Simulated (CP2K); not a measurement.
**C2H5ClGeO (SMILES Cl/C=C/[O][GeH3]) at MNDO**

We compute energy and forces of C2H5ClGeO. 

The calculation is run with CP2K 2026.2.

3 further runs of the same task are left out: 1 that didn't finish, 2 set aside as unsound or not needed.

## (1) The system as given

C2H5ClGeO: 10 atoms, total charge 0, spin state singlet. SMILES: `Cl/C=C/[O][GeH3]`. Geometry: a GFN2-xTB relaxation, a rough one for these elements and not checked as a minimum. This is one conformer, not always the lowest.

Bond lengths: Cl1–C2 1.717 Å, C2–C3 1.326 Å, C3–O4 1.353 Å, O4–Ge5 1.769 Å, C2–H6 1.077 Å, C3–H7 1.084 Å, Ge5–H8 1.486 Å, Ge5–H9 1.502 Å, Ge5–H10 1.502 Å. Some angles: Cl1–C2–C3 121.2°, C2–C3–O4 120.7°, C3–O4–Ge5 127.2°, Cl1–C2–H6 115.3°, C3–C2–H6 123.5°, C2–C3–H7 121.1°, O4–C3–H7 118.3°, O4–Ge5–H8 99.1°, O4–Ge5–H9 108.9°, O4–Ge5–H10 109.0°.

## (2) Energy and gradient at MNDO

File molecule.xyz:

```xyz
10

Cl    -1.865090     1.940700     2.263420
C     -1.378810     1.370370     0.718450
C     -0.430520     0.452320     0.592380
O     -0.055470     0.011100    -0.630020
Ge     1.181920    -1.199290    -0.996440
H     -1.895950     1.810870    -0.117800
H      0.064290     0.036060     1.462610
H      1.076420    -1.200520    -2.478460
H      0.799490    -2.498840    -0.347490
H      2.503720    -0.722770    -0.466640
```

File calc.inp:

```
&GLOBAL
  PROJECT_NAME calc
  RUN_TYPE ENERGY_FORCE
  PRINT_LEVEL MEDIUM
&END GLOBAL
&FORCE_EVAL
  METHOD Quickstep
  &DFT
    &QS
      METHOD MNDO
      EPS_DEFAULT 1.0E-10
      &SE
        &COULOMB
          CUTOFF [angstrom] 50
          RC_RANGE [angstrom] 0
        &END COULOMB
        &EXCHANGE
          CUTOFF [angstrom] 50
          RC_RANGE [angstrom] 0
        &END EXCHANGE
      &END SE
    &END QS
    &POISSON
      PERIODIC NONE
      POISSON_SOLVER ANALYTIC
    &END POISSON
    &SCF
      SCF_GUESS ATOMIC
      EPS_SCF 1.0E-09
      MAX_SCF 25
      &OT
        MINIMIZER BROYDEN
        PRECONDITIONER FULL_ALL
        STEPSIZE 0.3
      &END OT
      &OUTER_SCF
        EPS_SCF 1.0E-09
        MAX_SCF 3
      &END OUTER_SCF
    &END SCF
    &PRINT
      &MOMENTS
        PERIODIC F
        REFERENCE COM
        MAX_MOMENT 1
      &END MOMENTS
      &MO_CUBES
        NLUMO 3
        NHOMO -1
        WRITE_CUBE F
      &END MO_CUBES
      &HIRSHFELD OFF
      &END HIRSHFELD
    &END PRINT
  &END DFT
  &SUBSYS
    &CELL
      ABC 12.4 12.4 12.7
      PERIODIC NONE
    &END CELL
    &TOPOLOGY
      COORD_FILE_NAME molecule.xyz
      COORD_FILE_FORMAT XYZ
      &CENTER_COORDINATES
      &END CENTER_COORDINATES
    &END TOPOLOGY
  &END SUBSYS
  &PRINT
    &FORCES ON
    &END FORCES
  &END PRINT
&END FORCE_EVAL
```

Command:

```
$ OMP_NUM_THREADS=1 cp2k.psmp calc.inp > calc.out
```

Log:

```text
CP2K| version string:                                       CP2K version 2026.2
 CP2K| Input file name                                                  calc.inp

 GLOBAL| Basis set file name                                           BASIS_SET
 GLOBAL| Potential file name                                           POTENTIAL
 GLOBAL| Coordinate file name                                       molecule.xyz
 GLOBAL| Method name                                                        CP2K
 GLOBAL| Project name                                                       calc
 GLOBAL| Run type                                                   ENERGY_FORCE
 GLOBAL| FFT library                                                       FFTW3
 GLOBAL| Diagonalization library                                       ScaLAPACK
 GLOBAL| Global print level                                               MEDIUM
 GLOBAL| Total number of message passing processes                             1
 GLOBAL| Number of threads for this process                                    1
 GLOBAL| CPU model name           Intel(R) Xeon(R) Platinum 8259CL CPU @ 2.50GHz

 CELL| Volume [angstrom^3]:                                          1952.752000
 CELL| Vector a [angstrom]:      12.400     0.000     0.000   |a| =    12.400000
 CELL| Vector b [angstrom]:       0.000    12.400     0.000   |b| =    12.400000
 CELL| Vector c [angstrom]:       0.000     0.000    12.700   |c| =    12.700000
 CELL| Angle (b,c), alpha [degree]:                                    90.000000
 CELL| Angle (a,c), beta  [degree]:                                    90.000000
 CELL| Angle (a,b), gamma [degree]:                                    90.000000
 CELL| Numerically orthorhombic:                                             YES
 CELL| Periodicity                                                          NONE

 GENERATE|  Preliminary Number of Bonds generated:                             0
 GENERATE|  Achieved consistency in connectivity generation.

                                   2008 - 2015

 SEMIEMPIRICAL|                             Coulomb Integral cutoff/taper values
 SEMIEMPIRICAL| Cutoff [a.u.]                                             94.486
 SEMIEMPIRICAL| Taper  [a.u.]                                             94.486
 SEMIEMPIRICAL| Range  [a.u.]                                              0.000

 SEMIEMPIRICAL|                            Exchange Integral cutoff/taper values
 SEMIEMPIRICAL| Cutoff [a.u.]                                             94.486
 SEMIEMPIRICAL| Taper  [a.u.]                                             94.486
 SEMIEMPIRICAL| Range  [a.u.]                                              0.000

 ATOMIC KIND INFORMATION

  1. Atomic kind: Cl                                    Number of atoms:       1

     Orbital Basis Set                                           Chlorine_STO-6G

       Number of orbital shell sets:                                           2
       Number of orbital shells:                                               2
       Number of primitive Cartesian functions:                               12
       Number of Cartesian basis functions:                                    4
       Number of spherical basis functions:                                    4
       Norm type:                                                              2

     AE Potential information for                                       Chlorine
       Gaussian exponent of the core charge distribution:               2.040608
       Electronic configuration (s p d ...):                       2   5   0   0

  2. Atomic kind: C                                     Number of atoms:       2

     Orbital Basis Set                                             Carbon_STO-6G

       Number of orbital shell sets:                                           2
       Number of orbital shells:                                               2
       Number of primitive Cartesian functions:                               12
       Number of Cartesian basis functions:                                    4
       Number of spherical basis functions:                                    4
       Norm type:                                                              2

     AE Potential information for                                         Carbon
       Gaussian exponent of the core charge distribution:               3.373250
       Electronic configuration (s p d ...):                       2   2   0   0

  3. Atomic kind: O                                     Number of atoms:       1

     Orbital Basis Set                                             Oxygen_STO-6G

       Number of orbital shell sets:                                           2
       Number of orbital shells:                                               2
       Number of primitive Cartesian functions:                               12
       Number of Cartesian basis functions:                                    4
       Number of spherical basis functions:                                    4
       Norm type:                                                              2

     AE Potential information for                                         Oxygen
       Gaussian exponent of the core charge distribution:               3.753049
       Electronic configuration (s p d ...):                       2   4   0   0

  4. Atomic kind: Ge                                    Number of atoms:       1

     Orbital Basis Set                                          Germanium_STO-6G

[... 106 lines left out ...]
  Step     Update method      Time    Convergence         Total energy    Change
[... 14 lines left out ...]
  Total energy [eV]:                                        -1064.62430531737891
[... 2 lines left out ...]
  Heat of formation [kcal/mol]:                               391.61662354167294
[... 1 line left out ...]
  outer SCF iter =    1 RMS gradient =   0.30E-01 energy =        -39.1242250276
[... 11 lines left out ...]
  ----------------------------------- OT ---------------------------------------

  Step     Update method      Time    Convergence         Total energy    Change
  ------------------------------------------------------------------------------
     1 OT BROY     0.30E+00    0.1     0.08997010       -39.1795242895 -5.53E-02
     2 OT BROY     0.30E+00    0.0     0.09540957       -39.3200323208 -1.41E-01
     3 OT BROY     0.30E+00    0.0     0.03882291       -39.7411693235 -4.21E-01
[... 21 lines of this table left out ...]
    25 OT BROY     0.30E+00    0.0     0.00000081       -39.8046302950 -3.73E-11

  Leaving inner SCF loop after reaching    25 steps.

  Core-core repulsion energy [eV]:                           2010.80000300001802
  Core Hamiltonian energy [eV]:                             -1737.12703760383965
  Two-electron integral energy [eV]:                        -2713.62407924101308
  Electronic energy [eV]:                                   -3093.93907722434642

  Total energy [eV]:                                        -1083.13907422432840

  Atomic reference energy [eV]:                              1081.60640805703065
  Heat of formation [kcal/mol]:                               -35.34412426160853

  outer SCF iter =    2 RMS gradient =   0.81E-06 energy =        -39.8046302950

  ----------------------------------- OT ---------------------------------------
  Minimizer      : BROYDEN             : Broyden
                   BETA                :       0.90000000
                   GAMMA               :       0.50000000
                   SIGMA               :       0.25000000
                            using      : -   7 BROYDEN vectors
  Preconditioner : FULL_ALL            : diagonalization, state selective
  Precond_solver : DEFAULT
  stepsize       :    0.30000000                  energy_gap     :    0.08000000
  eps_taylor     :   0.10000E-15                  max_taylor     :             4
  ----------------------------------- OT ---------------------------------------

  Step     Update method      Time    Convergence         Total energy    Change
  ------------------------------------------------------------------------------
     1 OT BROY     0.30E+00    0.0     0.00000059       -39.8046302950 -2.28E-11
     2 OT BROY     0.30E+00    0.0     0.00000032       -39.8046302950 -1.96E-11
     3 OT BROY     0.30E+00    0.0     0.00000009       -39.8046302950 -8.76E-12
[... 7 lines of this table left out ...]
    11 OT BROY     0.30E+00    0.0     9.7292E-10       -39.8046302950 -7.11E-14

  *** SCF run converged in    11 steps ***

  Core-core repulsion energy [eV]:                           2010.80000300001802
  Core Hamiltonian energy [eV]:                             -1737.12705636918849
  Two-electron integral energy [eV]:                        -2713.62404171314893
  Electronic energy [eV]:                                   -3093.93907722576296

  Total energy [eV]:                                        -1083.13907422574471

  Atomic reference energy [eV]:                              1081.60640805703065
  Heat of formation [kcal/mol]:                               -35.34412429427314

  outer SCF iter =    3 RMS gradient =   0.97E-09 energy =        -39.8046302950
  outer SCF loop converged in   3 iterations or   61 steps

 POPULATION ANALYSIS

  # Atom   Element   Kind        Atomic population                    Net charge
       1      Cl        1                 7.114789                     -0.114789
       2      C         2                 4.098666                     -0.098666
       3      C         2                 3.857659                      0.142341
[... 6 lines of this table left out ...]
      10      H         5                 1.401850                     -0.401850
 # Total charge                          30.000000                      0.000000

 SE_DIPOLE| Dipole type                                             non-periodic
 SE_DIPOLE| Moment [a.u.]          -0.80404523       0.78642237       0.29802646
 SE_DIPOLE| Moment [Debye]         -2.04367894       1.99888609       0.75750763
 SE_DIPOLE| Derivative [a.u.]       0.00000000       0.00000000       0.00000000

 *** WARNING in qs_scf_post_se.F:140 :: Printing of MO cube files not ***
 *** implemented for Semi-Empirical method.                           ***

 ENERGY| Total FORCE_EVAL ( QS ) energy [hartree]            -39.804630295006987

 FORCES| Atomic forces [hartree/bohr]
 FORCES|   Atom     x               y               z               |f|
 FORCES|      1 -8.50464164E-03  9.44161148E-03  1.93737614E-02   2.31692811E-02
 FORCES|      2 -1.75435730E-02  1.58460262E-02 -1.52604739E-02   2.81381514E-02
 FORCES|      3  2.41509729E-02 -2.51482737E-02 -3.02092294E-02   4.61335312E-02
[... 7 lines of this table left out ...]
 FORCES| Sum     1.38777878E-16 -4.57966998E-16  1.53696500E-15
 FORCES| Total atomic force                                       1.60973739E-15

 MEMORY| Estimated peak process memory [MiB]                                 188

 -------------------------------------------------------------------------------
 ----                             MULTIGRID INFO                            ----
 -------------------------------------------------------------------------------
 total grid count     :          2970              cutoff [a.u.]            1.00

 -------------------------------------------------------------------------------
 -                                                                             -
 -                                T I M I N G                                  -
 -                                                                             -
 -------------------------------------------------------------------------------
 SUBROUTINE                       CALLS  ASD         SELF TIME        TOTAL TIME
                                MAXIMUM       AVERAGE  MAXIMUM  AVERAGE  MAXIMUM
 CP2K                                 1  1.0    0.006    0.006    0.901    0.901
 qs_forces                            1  2.0    0.000    0.000    0.887    0.887
 qs_energies                          1  3.0    0.000    0.000    0.883    0.883
 scf_env_do_scf                       1  4.0    0.000    0.000    0.878    0.878
 scf_env_do_scf_inner_loop           61  5.0    0.005    0.005    0.843    0.843
 qs_scf_new_mos                      61  6.0    0.001    0.001    0.769    0.769
 qs_scf_loop_do_ot                   61  7.0    0.001    0.001    0.769    0.769
 ot_scf_mini                         61  8.0    0.001    0.001    0.735    0.735
 dbcsr_multiply_generic            1273 11.1    0.039    0.039    0.623    0.623
 ot_mini                             61  9.0    0.007    0.007    0.502    0.502
 qs_ot_get_derivative                61 10.0    0.001    0.001    0.350    0.350
 make_m2s                          2546 12.1    0.021    0.021    0.297    0.297
 qs_ot_get_derivative_diag           48 11.0    0.001    0.001    0.234    0.234
 make_images                       2546 13.1    0.042    0.042    0.186    0.186
 qs_ot_get_p                         64  8.9    0.001    0.001    0.174    0.174
 -------------------------------------------------------------------------------

 -------------------------------------------------------------------------------
```

Wall time 2 s (1 thread of Intel Xeon Platinum 8259CL at 2.50GHz (Skylake/Cascade Lake), shared host); peak memory 0.19 GiB.

## (3) Outcome

At MNDO:

| quantity | value |
| --- | --- |
| total energy | -39.80463 Eh |
| dipole moment | 2.96 D |
| heat of formation at this unrelaxed shape | -35.3 kcal/mol |
| largest force on an atom | 2.372 eV/Å |

In words: The largest force is 2.37 eV/Å: the shape isn't a stationary point for this species at this level.
